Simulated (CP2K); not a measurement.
**BSi2H6OF (SMILES B[Si](O)(F)[SiH3]): PM6**

What is the vertical singlet–triplet gap of BSi2H6OF at PM6? 

The calculation is run with CP2K 2026.2.

3 further runs of the same task are left out: 1 that didn't finish, 2 set aside as unsound or not needed.

**1. The structure to begin with**

BSi2H6OF has 11 atoms, charge 0, and is taken as a singlet. As SMILES, `B[Si](O)(F)[SiH3]`. The coordinates come from a GFN2-xTB relaxation. This is one conformer, not always the lowest.

Bond lengths: B1–Si2 1.936 Å, Si2–O3 1.637 Å, Si2–F4 1.645 Å, Si2–Si5 2.331 Å, B1–H6 1.169 Å, B1–H7 1.168 Å, O3–H8 0.954 Å, Si5–H9 1.469 Å, Si5–H10 1.470 Å, Si5–H11 1.467 Å. Some angles: B1–Si2–O3 111.2°, B1–Si2–F4 113.2°, B1–Si2–Si5 116.6°, O3–Si2–F4 102.2°, O3–Si2–Si5 110.1°, F4–Si2–Si5 102.4°, Si2–B1–H6 121.1°, Si2–B1–H7 121.6°, Si2–O3–H8 122.2°, Si2–Si5–H9 111.7°.

**2. Energy and forces at PM6**

File molecule.xyz:

```xyz
11

B     -2.022350     0.328480     0.445250
Si    -0.327400    -0.554130     0.133920
O      0.189060    -1.332190     1.478090
F     -0.425960    -1.779050    -0.960180
Si     1.389190     0.759620    -0.739260
H     -2.807370     0.448480    -0.413130
H     -2.243670     0.891990     1.444060
H      0.848270    -2.020890     1.445930
H      1.698520     1.899550     0.133540
H      2.656470     0.037010    -0.918190
H      1.045250     1.321130    -2.050020
```

File calc.inp:

```
&FORCE_EVAL
  METHOD QUICKSTEP
  &DFT
    CHARGE 0
    MULTIPLICITY 1
    &QS
      METHOD PM6
      EPS_DEFAULT 1.0E-10
      &SE
        &COULOMB
          CUTOFF [angstrom] 50
          RC_RANGE [angstrom] 0
        &END
        &EXCHANGE
          CUTOFF [angstrom] 50
          RC_RANGE [angstrom] 0
        &END
      &END
    &END
    &POISSON
      PERIODIC NONE
      POISSON_SOLVER ANALYTIC
    &END
    &SCF
      SCF_GUESS ATOMIC
      EPS_SCF 1.0E-07
      MAX_SCF 80
      &DIAGONALIZATION
        ALGORITHM STANDARD
      &END
      &MIXING
        METHOD DIRECT_P_MIXING
        ALPHA 0.4
      &END
    &END
    &PRINT
      &MOMENTS
        PERIODIC F
        REFERENCE COM
        MAX_MOMENT 1
      &END
      &MO ON
        ENERGIES T
        OCCUPATION_NUMBERS T
        NDIGITS 6
        &EACH
          QS_SCF 0
        &END
        ADD_LAST NUMERIC
      &END
      &HIRSHFELD OFF
      &END
    &END
  &END
  ! atoms, cell and kinds
  &SUBSYS
    &CELL
      ABC [angstrom] 21.5 19.9 19.5
      PERIODIC NONE
    &END
    &TOPOLOGY
      COORD_FILE_NAME molecule.xyz
      COORD_FILE_FORMAT XYZ
      &CENTER_COORDINATES
      &END
    &END
  &END
  &PRINT
    &FORCES ON
    &END
  &END
&END
&GLOBAL
  PROJECT calc
  RUN_TYPE ENERGY_FORCE
  PRINT_LEVEL MEDIUM
&END
```

On the command line:

```bash
$ OMP_NUM_THREADS=1 cp2k.psmp calc.inp > calc.out
```

Log, cut to the lines that bear on the results:

```text
CP2K| version string:                                       CP2K version 2026.2
[...]
 GLOBAL| Method name                                                        CP2K
[...]
 GLOBAL| Run type                                                   ENERGY_FORCE
[...]
                             - Atoms:                                         11
[...]
                             - Spherical basis functions:                     36
[...]
 Number of electrons:                                                         30
[...]
     1 P_Mix/Diag. 0.40E+00    0.0     0.75359100       -32.4050836098 -3.24E+01
[...]
    25 DIIS/Diag.  0.10E-07    0.0     0.00000002       -38.4199668664 -4.97E-14
  *** SCF run converged in    25 steps ***
  Core-core repulsion energy [eV]:                           1763.15522216252566
  Core Hamiltonian energy [eV]:                             -1711.32343625006160
  Two-electron integral energy [eV]:                        -2194.58450414187200
  Electronic energy [eV]:                                   -2808.61568832099783
  Total energy [eV]:                                        -1045.46046615847172
  Atomic reference energy [eV]:                              1041.40275587565725
  Heat of formation [kcal/mol]:                               -93.57302947860410
[...]
 SE_DIPOLE| Moment [Debye]         -0.54525498      -0.38766016      -0.77412127
 SE_DIPOLE| Derivative [a.u.]       0.00000000       0.00000000       0.00000000
 ENERGY| Total FORCE_EVAL ( QS ) energy [hartree]            -38.419966866425234
 FORCES| Atomic forces [hartree/bohr]
 FORCES|   Atom     x               y               z               |f|
 FORCES|      1 -1.05438452E-02  6.96911027E-03  5.62860524E-04   1.26514023E-02
 FORCES|      2  3.68709369E-02 -9.88925476E-03 -3.73134943E-02   5.33812720E-02
 FORCES|      3  9.97539360E-03 -7.13219624E-03 -5.56191008E-03   1.34651975E-02
 FORCES|      4 -2.30555995E-03  1.85880306E-02  1.37940249E-02   2.32616769E-02
 FORCES|      5 -2.49355882E-02 -1.34699037E-02  1.20411820E-02   3.07930500E-02
 FORCES|      6 -7.44003679E-03  4.58683904E-04 -7.87160122E-03   1.08409706E-02
 FORCES|      7 -2.02605215E-03  5.22968746E-03  9.92465812E-03   1.13997086E-02
 FORCES|      8 -1.60125315E-03 -3.69106870E-03  1.62787675E-02   1.67686097E-02
 FORCES|      9  3.09457912E-04  7.57591441E-03  7.37558693E-03   1.05777845E-02
 FORCES|     10  6.65018428E-03 -7.86608026E-03  9.95032041E-05   1.03009743E-02
 FORCES|     11 -4.95363721E-03  3.22707698E-03 -9.32957762E-03   1.10450698E-02
 FORCES| Sum    -1.80411242E-16  5.20417043E-16 -5.55111512E-17
 FORCES| Total atomic force                                       5.53591548E-16
[...]
```

Wall time 1.2 s (1 thread of Intel Xeon Platinum 8488C (Sapphire Rapids), shared host); peak memory 0.19 GiB.

**3. The triplet, same level**

molecule.xyz is that of step 2.

File calc.inp:

```
&FORCE_EVAL
  METHOD QUICKSTEP
  &DFT
    MULTIPLICITY 3
    UNRESTRICTED_KOHN_SHAM T
    &QS
      METHOD PM6
      EPS_DEFAULT 1.0E-10
      &SE
        &COULOMB
          CUTOFF [angstrom] 50
          RC_RANGE [angstrom] 0
        &END COULOMB
        &EXCHANGE
          CUTOFF [angstrom] 50
          RC_RANGE [angstrom] 0
        &END EXCHANGE
      &END SE
    &END QS
    &POISSON
      PERIODIC NONE
      POISSON_SOLVER ANALYTIC
    &END POISSON
    &SCF
      SCF_GUESS ATOMIC
      EPS_SCF 1.0E-07
      MAX_SCF 50
      &OT
        MINIMIZER DIIS
        PRECONDITIONER FULL_ALL
      &END OT
      &OUTER_SCF
        EPS_SCF 1.0E-07
        MAX_SCF 10
      &END OUTER_SCF
    &END SCF
    &PRINT
      &MOMENTS
        PERIODIC F
        REFERENCE COM
        MAX_MOMENT 1
      &END MOMENTS
      &MO_CUBES
        NLUMO 3
        NHOMO -1
        WRITE_CUBE F
      &END MO_CUBES
      &HIRSHFELD OFF
      &END HIRSHFELD
    &END PRINT
  &END DFT
  &SUBSYS
    &CELL
      ABC 21.5 19.9 19.5
      PERIODIC NONE
    &END CELL
    &TOPOLOGY
      COORD_FILE_NAME molecule.xyz
      COORD_FILE_FORMAT XYZ
      &CENTER_COORDINATES
      &END CENTER_COORDINATES
    &END TOPOLOGY
  &END SUBSYS
  &PRINT
    &FORCES ON
    &END FORCES
  &END PRINT
&END FORCE_EVAL

&GLOBAL
  PROJECT calc
  RUN_TYPE ENERGY_FORCE
  PRINT_LEVEL MEDIUM
&END GLOBAL
```

On the command line:

```bash
$ OMP_NUM_THREADS=1 cp2k.psmp -i calc.inp -o calc.out
```

Log, cut to the lines that bear on the results:

```text
CP2K| version string:                                       CP2K version 2026.2
[...]
 GLOBAL| Method name                                                        CP2K
[...]
 GLOBAL| Run type                                                   ENERGY_FORCE
[...]
                             - Atoms:                                         11
[...]
                             - Spherical basis functions:                     36
[...]
 Number of electrons:                                                         16
[...]
     1 OT DIIS     0.15E+00    0.0     0.14302650       -33.0590722164 -3.31E+01
[...]
     9 OT DIIS     0.15E+00    0.0     0.00000004       -38.3614526288 -1.04E-11
  *** SCF run converged in     9 steps ***
  Core-core repulsion energy [eV]:                           1763.15522216252566
  Core Hamiltonian energy [eV]:                             -1711.24717541982704
  Two-electron integral energy [eV]:                        -2191.55251904037823
  Electronic energy [eV]:                                   -2807.02343494001616
  Total energy [eV]:                                        -1043.86821277749027
  Atomic reference energy [eV]:                              1041.40275587565725
  Heat of formation [kcal/mol]:                               -56.85479131680020
[...]
 SE_DIPOLE| Moment [Debye]         -3.49439675      -0.68784630       0.23088113
 SE_DIPOLE| Derivative [a.u.]       0.00000000       0.00000000       0.00000000
 *** WARNING in qs_scf_post_se.F:140 :: Printing of MO cube files not ***
 *** implemented for Semi-Empirical method.                           ***
 ENERGY| Total FORCE_EVAL ( QS ) energy [hartree]            -38.361452628804500
[...]
```

Run time: 2.1 s. Hardware: 1 thread of Intel Xeon Platinum 8488C (Sapphire Rapids), shared host; peak memory 0.19 GiB.

**4. What came out**

At PM6:

| quantity | value |
| --- | --- |
| singlet: total energy | -38.41997 Eh |
| singlet: dipole moment | 1.02 D |
| singlet: HOMO energy | -8.36 eV |
| singlet: heat of formation at this unrelaxed shape | -93.6 kcal/mol |
| singlet: largest force on an atom | 2.745 eV/Å |
| triplet: total energy | -38.36145 Eh |
| triplet: dipole moment | 3.57 D |
| triplet: heat of formation at this unrelaxed shape | -56.9 kcal/mol |
| triplet: largest force on an atom | 1.854 eV/Å |
| vertical energy of the triplet above the singlet | 1.592 eV |

In words: At this shape the triplet lies 1.59 eV (37 kcal/mol) above the singlet. The largest force (singlet) is 2.74 eV/Å: the shape isn't a stationary point for this species at this level.
